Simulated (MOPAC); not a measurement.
# PM7 (COSMO dichloromethane) run of CH6AsNOSi (SMILES NC(=O)[SiH2][AsH2])

What is the energy difference between two shapes of CH6AsNOSi at PM7 (COSMO dichloromethane)? 

The calculation is run with MOPAC 23.2.5.

4 further runs of the same task are left out: 1 that didn't finish, 3 set aside as unsound or not needed.

## Step 1: The structure to begin with

CH6AsNOSi: 11 atoms, total charge 0, spin state singlet. As SMILES, `NC(=O)[SiH2][AsH2]`. Geometry: a GFN2-xTB relaxation, a rough one for these elements and not checked as a minimum. This is one conformer, not always the lowest.

Bond lengths: N1–C2 1.344 Å, C2–O3 1.223 Å, C2–Si4 1.923 Å, Si4–As5 2.308 Å, N1–H6 1.010 Å, N1–H7 1.003 Å, Si4–H8 1.475 Å, Si4–H9 1.476 Å, As5–H10 1.510 Å, As5–H11 1.494 Å. Some angles: N1–C2–O3 121.6°, N1–C2–Si4 120.9°, O3–C2–Si4 117.4°, C2–Si4–As5 95.7°, C2–N1–H6 120.0°, C2–N1–H7 121.2°, C2–Si4–H8 107.1°, C2–Si4–H9 107.5°, As5–Si4–H8 116.7°, As5–Si4–H9 123.3°.

## Step 2: The charge distribution at PM7 (COSMO dichloromethane)

File mol.xyz:

```xyz
11
properties of CH6AsNOSi
N      1.000900     0.238070     1.903070
C      0.846560    -0.003140     0.589540
O      1.801930    -0.037770    -0.172880
Si    -0.898330    -0.297290    -0.163370
As    -0.174890    -0.489410    -2.346800
H      1.925090     0.381950     2.284700
H      0.214450     0.250120     2.524670
H     -1.442030    -1.516900     0.463810
H     -1.774780     0.792910     0.308140
H     -1.550720    -0.302200    -2.940010
H      0.051810     0.983660    -2.450860
```

File job.mop:

```
PM7 ENPART ITRY=100 XYZ LOCALIZE SHIFT=50 VECTORS EPS=8.93 SINGLET 1SCF AUX(PRECISION=9) THREADS=1
properties of CH6AsNOSi

N    0.000000  1    0.000000  1    0.000000  1     0   0   0
C    1.344382  1    0.000000  1    0.000000  1     1   0   0
O    1.222790  1  121.640266  1    0.000000  1     2   1   0
Si   1.923029  1  120.940745  1  180.379872  1     2   1   3
As   2.308169  1   95.664550  1  177.144746  1     4   2   1
H    1.010183  1  119.980075  1  359.044573  1     1   2   3
H    1.002515  1  121.191976  1  181.010655  1     1   2   3
H    1.475267  1  107.122149  1  297.312440  1     4   2   1
H    1.476151  1  107.500299  1   49.518798  1     4   2   1
H    1.509919  1   94.343252  1  195.927399  1     5   4   2
H    1.494040  1   91.798096  1  285.411552  1     5   4   2
```

The run is started by

```bash
obabel mol.xyz -omopin -xk "PM7 ENPART ITRY=100 XYZ LOCALIZE SHIFT=50 VECTORS EPS=8.93 SINGLET 1SCF AUX(PRECISION=9) THREADS=1" -O job.mop
mopac job.mop
```

job.out:

```text
MOPAC v23.2.5
PM7 CALCULATION RESULTS
[...]
           Empirical Formula: C H6 N O Si As  =    11 atoms
      MOLECULAR POINT GROUP   :   C1
[...]
     SCF FIELD WAS ACHIEVED
[...]
          FINAL HEAT OF FORMATION =        -82.34572 KCAL/MOL =    -344.53449 KJ/MOL
          VAN DER WAALS AREA      =        139.37 SQUARE ANGSTROMS
          DIELECTRIC ENERGY       =         -0.72354 EV
          COSMO AREA              =        139.37 SQUARE ANGSTROMS
          COSMO VOLUME            =        133.05 CUBIC ANGSTROMS
          IONIZATION POTENTIAL    =         10.115826 EV
          HOMO LUMO ENERGIES (EV) =        -10.116 -1.472
          NO. OF FILLED LEVELS    =         15
          MOLECULAR WEIGHT        =        151.0716         POINT GROUP:  C1
[...]
                             CARTESIAN COORDINATES
   1    N        0.000000000     0.000000000     0.000000000
   2    C        1.344382000     0.000000000     0.000000000
   3    O        1.985838495     1.041032636     0.000000000
   4   Si        2.333109902    -1.649344745    -0.010935344
   5   As        4.417849179    -0.664526799    -0.118823682
   6    H       -0.504787236     0.874898082     0.014590581
   7    H       -0.519209751    -0.857454810     0.015126435
   8    H        2.001565175    -2.362773457     1.237067175
   9    H        1.777435981    -2.492868289    -1.087372198
  10    H        5.121806683    -1.932684020    -0.538438365
  11    H        4.229195948    -0.313029481    -1.558620583
           Empirical Formula: C H6 N O Si As  =    11 atoms
[...]
              NET ATOMIC CHARGES AND DIPOLE CONTRIBUTIONS
  ATOM NO.   TYPE          CHARGE      No. of ELECS.   s-Pop       p-Pop       d-Pop
    1          N          -0.611681        5.6117     1.53336     4.07832
    2          C           0.459915        3.5401     1.14453     2.39555
    3          O          -0.672083        6.6721     1.87194     4.80015
    4         Si          -0.009288        4.0093     0.86564     2.98250     0.16115
    5         As          -0.225811        5.2258     1.64752     3.33384     0.24445
    6          H           0.321650        0.6784     0.67835
    7          H           0.334234        0.6658     0.66577
    8          H           0.074366        0.9256     0.92563
    9          H           0.071018        0.9290     0.92898
   10          H           0.122602        0.8774     0.87740
   11          H           0.135078        0.8649     0.86492
 DIPOLE           X         Y         Z       TOTAL
 POINT-CHG.    -2.869    -5.627    -1.081     6.408
 HYBRID        -0.318     1.223    -0.084     1.267
 SUM           -3.187    -4.404    -1.165     5.559
[...]
 * JOB ENDED NORMALLY *
[...]
```

Run time: 0.06 s. Hardware: 1 thread of Arm Neoverse N1, shared host.

Atomic charges (e):

| atom | program's own |
| --- | --- |
| N1 | -0.612 |
| C2 | +0.460 |
| O3 | -0.672 |
| Si4 | -0.009 |
| As5 | -0.226 |
| H6 | +0.322 |
| H7 | +0.334 |
| H8 | +0.074 |
| H9 | +0.071 |
| H10 | +0.123 |
| H11 | +0.135 |

## Step 3: The distorted shape at the same level

File mol.xyz:

```xyz
11
CH6AsNOSi
N      1.002720     0.241691     1.879990
C      0.867697     0.059642     0.533551
O      1.823373     0.005928    -0.159721
Si    -0.915532    -0.275839    -0.157410
As    -0.157330    -0.492456    -2.360743
H      1.915850     0.424499     2.270193
H      0.204793     0.253476     2.526928
H     -1.430186    -1.514676     0.449533
H     -1.780485     0.798996     0.301163
H     -1.556038    -0.250842    -2.962425
H      0.043659     0.990602    -2.455115
```

File input.mop:

```
PM7 EPS=8.93 1SCF SINGLET SHIFT=50 LOCALIZE XYZ ITRY=100 VECTORS ENPART AUX(PRECISION=6) T=10M THREADS=1
CH6AsNOSi

N    0.000000  1    0.000000  1    0.000000  1     0   0   0
C    1.365383  1    0.000000  1    0.000000  1     1   0   0
O    1.181875  1  120.301095  1    0.000000  1     2   1   0
Si   1.941618  1  117.696757  1  174.206769  1     2   1   3
As   2.340186  1   93.066155  1  181.373987  1     4   2   1
H    1.009695  1  119.647803  1    6.217899  1     1   2   3
H    1.027305  1  123.074239  1  182.770897  1     1   2   3
H    1.472401  1  108.644928  1  299.125799  1     4   2   1
H    1.453858  1  107.843462  1   54.184782  1     4   2   1
H    1.541682  1   93.382470  1  199.108671  1     5   4   2
H    1.499588  1   90.637862  1  285.818007  1     5   4   2
```

The run is started by

```bash
obabel mol.xyz -omopin -xk "PM7 EPS=8.93 1SCF SINGLET SHIFT=50 LOCALIZE XYZ ITRY=100 VECTORS ENPART AUX(PRECISION=6) T=10M THREADS=1" -O input.mop
mopac input.mop
```

input.out:

```text
MOPAC v23.2.5
PM7 CALCULATION RESULTS
[...]
           Empirical Formula: C H6 N O Si As  =    11 atoms
      MOLECULAR POINT GROUP   :   C1
[...]
     SCF FIELD WAS ACHIEVED
[...]
          FINAL HEAT OF FORMATION =        -79.37623 KCAL/MOL =    -332.11013 KJ/MOL
          VAN DER WAALS AREA      =        140.47 SQUARE ANGSTROMS
          DIELECTRIC ENERGY       =         -0.66316 EV
          COSMO AREA              =        140.47 SQUARE ANGSTROMS
          COSMO VOLUME            =        134.53 CUBIC ANGSTROMS
          IONIZATION POTENTIAL    =         10.178728 EV
          HOMO LUMO ENERGIES (EV) =        -10.179 -1.522
          NO. OF FILLED LEVELS    =         15
          MOLECULAR WEIGHT        =        151.0716         POINT GROUP:  C1
[...]
                             CARTESIAN COORDINATES
   1    N        0.000000000     0.000000000     0.000000000
   2    C        1.365383000     0.000000000     0.000000000
   3    O        1.961691087     1.020414220     0.000000000
   4   Si        2.267831379    -1.710366980     0.173528595
   5   As        4.394497473    -0.734692196     0.130860620
   6    H       -0.499462929     0.872346051    -0.095042851
   7    H       -0.560626284    -0.859838297     0.041615326
   8    H        1.885380140    -2.316020463     1.459949838
   9    H        1.757846560    -2.590555139    -0.865166440
  10    H        5.093935175    -2.057332680    -0.240881820
  11    H        4.269945456    -0.487619682    -1.342979988
           Empirical Formula: C H6 N O Si As  =    11 atoms
[...]
              NET ATOMIC CHARGES AND DIPOLE CONTRIBUTIONS
  ATOM NO.   TYPE          CHARGE      No. of ELECS.   s-Pop       p-Pop       d-Pop
    1          N          -0.667855        5.6679     1.55086     4.11700
    2          C           0.486126        3.5139     1.14325     2.37063
    3          O          -0.636417        6.6364     1.85063     4.78579
    4         Si          -0.005447        4.0054     0.86920     2.97956     0.15668
    5         As          -0.242075        5.2421     1.66945     3.32429     0.24833
    6          H           0.317419        0.6826     0.68258
    7          H           0.340797        0.6592     0.65920
    8          H           0.070439        0.9296     0.92956
    9          H           0.064809        0.9352     0.93519
   10          H           0.133874        0.8661     0.86613
   11          H           0.138330        0.8617     0.86167
 DIPOLE           X         Y         Z       TOTAL
 POINT-CHG.    -2.359    -5.535    -1.056     6.108
 HYBRID        -0.333     1.192    -0.172     1.250
 SUM           -2.692    -4.342    -1.228     5.255
[...]
 * JOB ENDED NORMALLY *
[...]
```

It took 0.06 s on 1 thread of Arm Neoverse N1, shared host.

Atomic charges (e):

| atom | program's own |
| --- | --- |
| N1 | -0.668 |
| C2 | +0.486 |
| O3 | -0.636 |
| Si4 | -0.005 |
| As5 | -0.242 |
| H6 | +0.317 |
| H7 | +0.341 |
| H8 | +0.070 |
| H9 | +0.065 |
| H10 | +0.134 |
| H11 | +0.138 |

## Step 4: Results

Level: PM7 (COSMO dichloromethane).

```
                              quantity           value
            first shape: dipole moment          5.56 D
              first shape: HOMO energy       -10.12 eV
              first shape: LUMO energy        -1.47 eV
            first shape: HOMO–LUMO gap         8.64 eV
        first shape: heat of formation  -82.3 kcal/mol
        distorted shape: dipole moment          5.25 D
          distorted shape: HOMO energy       -10.18 eV
          distorted shape: LUMO energy        -1.52 eV
        distorted shape: HOMO–LUMO gap         8.66 eV
    distorted shape: heat of formation  -79.4 kcal/mol
energy change with the atoms displaced        0.129 eV
```

With the atoms displaced the energy rises by 0.13 eV (3.0 kcal/mol). The first shape isn't relaxed at this level, so the change isn't measured from a minimum.
